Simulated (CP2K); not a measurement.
# C3H9NSi (SMILES C/C=C/[SiH2]N) at GFN2-xTB

Aim: the vertical electron affinity of C3H9NSi at GFN2-xTB, from 2 runs. 

The results are computed with CP2K 2026.2.

## (1) The molecule

The species is C3H9NSi (14 atoms), meant as a singlet with charge 0. SMILES: `C/C=C/[SiH2]N`. The shape is that of a GFN2-xTB optimisation. This is one conformer, not always the lowest.

Bond lengths: C1–C2 1.493 Å, C2–C3 1.327 Å, C3–Si4 1.887 Å, Si4–N5 1.726 Å, C1–H6 1.088 Å, C1–H7 1.091 Å, C1–H8 1.091 Å, C2–H9 1.085 Å, C3–H10 1.085 Å, Si4–H11 1.466 Å, Si4–H12 1.466 Å, N5–H13 1.007 Å, N5–H14 1.007 Å. Some angles: C1–C2–C3 125.6°, C2–C3–Si4 125.1°, C3–Si4–N5 115.8°, C1–C2–H9 114.7°, C3–C2–H9 119.7°, C2–C1–H6 111.1°, C2–C1–H7 110.2°, C2–C1–H8 110.2°, C2–C3–H10 117.4°, Si4–C3–H10 117.4°.

## (2) Energy and gradient at GFN2-xTB

Contents of calc.inp:

```
&FORCE_EVAL
  METHOD QS
  &DFT
    &QS
      METHOD XTB
      EPS_DEFAULT 1.0E-10
      &XTB
        GFN_TYPE TBLITE
        &TBLITE
          METHOD GFN2
        &END TBLITE
        CHECK_ATOMIC_CHARGES F
      &END XTB
    &END QS
    &POISSON
      PERIODIC NONE
      POISSON_SOLVER ANALYTIC
    &END POISSON
    &SCF
      SCF_GUESS ATOMIC
      EPS_SCF 1.0E-07
      MAX_SCF 150
      ADDED_MOS 2
      &DIAGONALIZATION
        ALGORITHM STANDARD
      &END DIAGONALIZATION
      &MIXING
        METHOD DIRECT_P_MIXING
        ALPHA 0.4
      &END MIXING
      &SMEAR ON
        METHOD FERMI_DIRAC
        ELECTRONIC_TEMPERATURE [K] 300
      &END SMEAR
    &END SCF
    &PRINT
      &MOMENTS
        PERIODIC F
        REFERENCE COM
        MAX_MOMENT 1
      &END MOMENTS
      &MO ON
        ENERGIES T
        OCCUPATION_NUMBERS T
        NDIGITS 6
        &EACH
          QS_SCF 0
        &END EACH
        ADD_LAST NUMERIC
      &END MO
      &HIRSHFELD OFF
      &END HIRSHFELD
    &END PRINT
  &END DFT
  &SUBSYS
    &CELL
      ABC 11.5 13.3 13.3
      PERIODIC NONE
    &END CELL
    &COORD
      SCALED T
      C    0.43038000   0.63834248   0.62697857
      C    0.46872435   0.56743346   0.54649436
      C    0.48794522   0.46976504   0.55838684
      Si   0.53626957   0.38100038   0.45593722
      N    0.55130522   0.43313797   0.33778008
      H    0.41928870   0.59944023   0.69832669
      H    0.49437304   0.69812970   0.63659586
      H    0.34821043   0.67362669   0.60614624
      H    0.48077565   0.60156654   0.47316203
      H    0.47491565   0.43852068   0.63289511
      H    0.65178957   0.34153346   0.48064850
      H    0.44868435   0.30187030   0.44385977
      H    0.47921739   0.45653571   0.30167331
      H    0.61604870   0.48282970   0.32622519
    &END COORD
  &END SUBSYS
  &PRINT
    &FORCES ON
    &END FORCES
  &END PRINT
&END FORCE_EVAL

&GLOBAL
  PROJECT_NAME calc
  RUN_TYPE ENERGY_FORCE
  PRINT_LEVEL MEDIUM
&END GLOBAL
```

The run is started by

```
OMP_NUM_THREADS=1 cp2k.psmp calc.inp > calc.out
```

Output:

```text
CP2K| version string:                                       CP2K version 2026.2
[...]
 GLOBAL| Method name                                                        CP2K
[...]
 GLOBAL| Run type                                                   ENERGY_FORCE
[...]
                             - Atoms:                                         14
[...]
                             - Spherical basis functions:                     34
[...]
 Number of electrons:                                                         30
[...]
  *** SCF run converged in    19 steps ***
[...]
  Fermi energy:                                                -0.24618083533287
[...]
 TB_DIPOLE| Moment [Debye]         -0.05916245       0.46120356      -0.18884457
 TB_DIPOLE| Derivative [a.u.]       0.00000000       0.00000000       0.00000000
[...]
 ENERGY| Total FORCE_EVAL ( QS ) energy [hartree]            -15.638953316176734
 FORCES| Atomic forces [hartree/bohr]
 FORCES|   Atom     x               y               z               |f|
 FORCES|      1  1.05287280E-04  9.54231902E-06  1.33484551E-04   1.70277986E-04
 FORCES|      2 -6.47167961E-05 -3.27387156E-04 -9.23719191E-05   3.46270393E-04
 FORCES|      3  3.77588216E-05  2.12687411E-04  1.37748872E-05   2.16451867E-04
 FORCES|      4  6.98272530E-06  2.19770618E-05  4.77825692E-05   5.30558537E-05
 FORCES|      5  2.10749699E-05  6.14737898E-05  6.99689879E-05   9.54926199E-05
 FORCES|      6  1.15749130E-05  2.27850921E-04 -3.51395675E-04   4.18961742E-04
 FORCES|      7 -2.55490872E-04 -1.98317995E-04 -2.13507036E-06   3.23434957E-04
 FORCES|      8  2.28932164E-04 -1.16711837E-04  1.68349420E-04   3.07202076E-04
 FORCES|      9 -2.42431361E-05  4.05812256E-05  1.43913496E-04   1.51478249E-04
 FORCES|     10 -3.24085193E-06  1.25144506E-04 -1.16525539E-04   1.71025881E-04
 FORCES|     11 -5.21487883E-05  2.00217449E-06  1.36215887E-05   5.39356330E-05
 FORCES|     12  2.22023428E-06 -1.71313374E-05 -3.80011276E-06   1.76876516E-05
 FORCES|     13  4.03541410E-05  1.24189364E-05 -1.77844992E-05   4.58145729E-05
[...]
```

It took 0.24 s on 1 thread of Arm Neoverse V2, shared host.

## (3) The doublet anion

Contents of qs.inp:

```
&GLOBAL
 PROJECT_NAME qs
 RUN_TYPE ENERGY_FORCE
 PRINT_LEVEL MEDIUM
&END GLOBAL

&FORCE_EVAL
 METHOD QS
 &DFT
  CHARGE -1
  MULTIPLICITY 2
  UKS T
  &QS
   METHOD XTB
   EPS_DEFAULT 1.0E-10
   &XTB
    GFN_TYPE TBLITE
    &TBLITE
     METHOD GFN2
    &END TBLITE
    CHECK_ATOMIC_CHARGES F
   &END XTB
  &END QS
  &POISSON
   PERIODIC NONE
   POISSON_SOLVER ANALYTIC
  &END POISSON
  &SCF
   SCF_GUESS ATOMIC
   EPS_SCF 1.0E-07
   MAX_SCF 150
   ADDED_MOS 8
   &DIAGONALIZATION
    ALGORITHM STANDARD
   &END DIAGONALIZATION
   &MIXING
    METHOD DIRECT_P_MIXING
    ALPHA 0.4
   &END MIXING
   &SMEAR ON
    METHOD FERMI_DIRAC
    ELECTRONIC_TEMPERATURE [K] 300
   &END SMEAR
  &END SCF
  &PRINT
   &MOMENTS
    PERIODIC F
    REFERENCE COM
    MAX_MOMENT 1
   &END MOMENTS
   &MO ON
    ENERGIES T
    OCCUPATION_NUMBERS T
    NDIGITS 6
    &EACH
     QS_SCF 0
    &END EACH
    ADD_LAST NUMERIC
   &END MO
   &HIRSHFELD OFF
   &END HIRSHFELD
  &END PRINT
 &END DFT
 &SUBSYS
  &CELL
   ABC [angstrom] 11.5 13.3 13.3
   PERIODIC NONE
  &END CELL
  &COORD
   SCALED T
   C    0.43038000   0.63834248   0.62697857
   C    0.46872435   0.56743346   0.54649436
   C    0.48794522   0.46976504   0.55838684
   Si   0.53626957   0.38100038   0.45593722
   N    0.55130522   0.43313797   0.33778008
   H    0.41928870   0.59944023   0.69832669
   H    0.49437304   0.69812970   0.63659586
   H    0.34821043   0.67362669   0.60614624
   H    0.48077565   0.60156654   0.47316203
   H    0.47491565   0.43852068   0.63289511
   H    0.65178957   0.34153346   0.48064850
   H    0.44868435   0.30187030   0.44385977
   H    0.47921739   0.45653571   0.30167331
   H    0.61604870   0.48282970   0.32622519
  &END COORD
 &END SUBSYS
 &PRINT
  &FORCES ON
  &END FORCES
 &END PRINT
&END FORCE_EVAL
```

The run is started by

```
OMP_NUM_THREADS=1 cp2k.psmp -i qs.inp > qs.out 2>&1
```

Output:

```text
CP2K| version string:                                       CP2K version 2026.2
[...]
 GLOBAL| Method name                                                        CP2K
[...]
 GLOBAL| Run type                                                   ENERGY_FORCE
[...]
                             - Atoms:                                         14
[...]
                             - Spherical basis functions:                     34
[...]
 Number of electrons:                                                         16
[...]
  *** SCF run converged in    24 steps ***
[...]
  Fermi energy:                                                 0.02282949710281
[...]
 TB_DIPOLE| Moment [Debye]          0.20039532      -0.14598458      -0.81617234
 TB_DIPOLE| Derivative [a.u.]       0.00000000       0.00000000       0.00000000
[...]
 ENERGY| Total FORCE_EVAL ( QS ) energy [hartree]            -15.736889656262255
 FORCES| Atomic forces [hartree/bohr]
 FORCES|   Atom     x               y               z               |f|
 FORCES|      1  2.24902953E-03 -4.82486128E-03 -5.06001272E-03   7.34446383E-03
 FORCES|      2 -1.34641865E-02  7.79033601E-02 -7.67279204E-03   7.94297776E-02
 FORCES|      3  2.35093395E-02 -9.54878243E-02 -2.27785375E-02   1.00942931E-01
 FORCES|      4 -2.21325568E-02  4.17901679E-02  5.22401325E-02   7.04648824E-02
 FORCES|      5  5.62365991E-03 -4.49355907E-03 -1.96828773E-02   2.09578931E-02
 FORCES|      6 -2.86329987E-04 -1.98702485E-04  1.18445843E-03   1.23466972E-03
 FORCES|      7  2.55941742E-03  8.26343144E-03  5.21973057E-03   1.01034897E-02
 FORCES|      8 -7.26839768E-03  6.22645432E-03  2.82702643E-03   9.97949982E-03
 FORCES|      9  2.08247370E-05  2.82161115E-03 -2.18277871E-03   3.56741448E-03
 FORCES|     10 -3.19040430E-04 -3.05054507E-03  3.63601488E-03   4.75691247E-03
 FORCES|     11  1.26047549E-02 -1.46786957E-02 -6.66390237E-03   2.04634198E-02
 FORCES|     12 -1.01465731E-03 -1.75812129E-02 -8.29157028E-03   1.94648071E-02
 FORCES|     13 -4.16334499E-06  1.89102835E-03  3.91193861E-03   4.34502811E-03
[...]
```

Wall time 0.28 s (1 thread of Arm Neoverse V2, shared host).

## (4) Outcome

At GFN2-xTB:

| quantity | value |
| --- | --- |
| singlet C3H9NSi: total energy | -15.63895 Eh |
| singlet C3H9NSi: dipole moment (from atomic charges alone) | 0.50 D |
| singlet C3H9NSi: HOMO energy | -10.07 eV |
| singlet C3H9NSi: LUMO energy | -5.80 eV |
| singlet C3H9NSi: HOMO–LUMO gap | 4.27 eV |
| singlet C3H9NSi: largest force on an atom | 0.022 eV/Å |
| doublet anion: total energy | -15.73689 Eh |
| doublet anion: HOMO energy (highest over α and β) | 0.43 eV |
| doublet anion: LUMO energy (lowest over α and β) | 0.81 eV |
| doublet anion: largest force on an atom | 5.191 eV/Å |
| vertical electron affinity (to the doublet anion) | 2.665 eV |

**Reading.** At fixed nuclei the extra electron is bound by 2.66 eV (257 kJ/mol). A minimal valence basis can't be trusted even for the sign of an electron affinity. No empirical shift is applied, and without it xTB methods put this difference several eV too high. Mulliken charges (singlet C3H9NSi) run from -0.42 on N5 to +0.46 on Si4. Mulliken charges (doublet anion) run from -0.45 on N5 to +0.35 on Si4. The HOMO (doublet anion) lies at positive energy, 0.43 eV: the electron is unbound at this level or held by a compact basis; values depend on the basis.
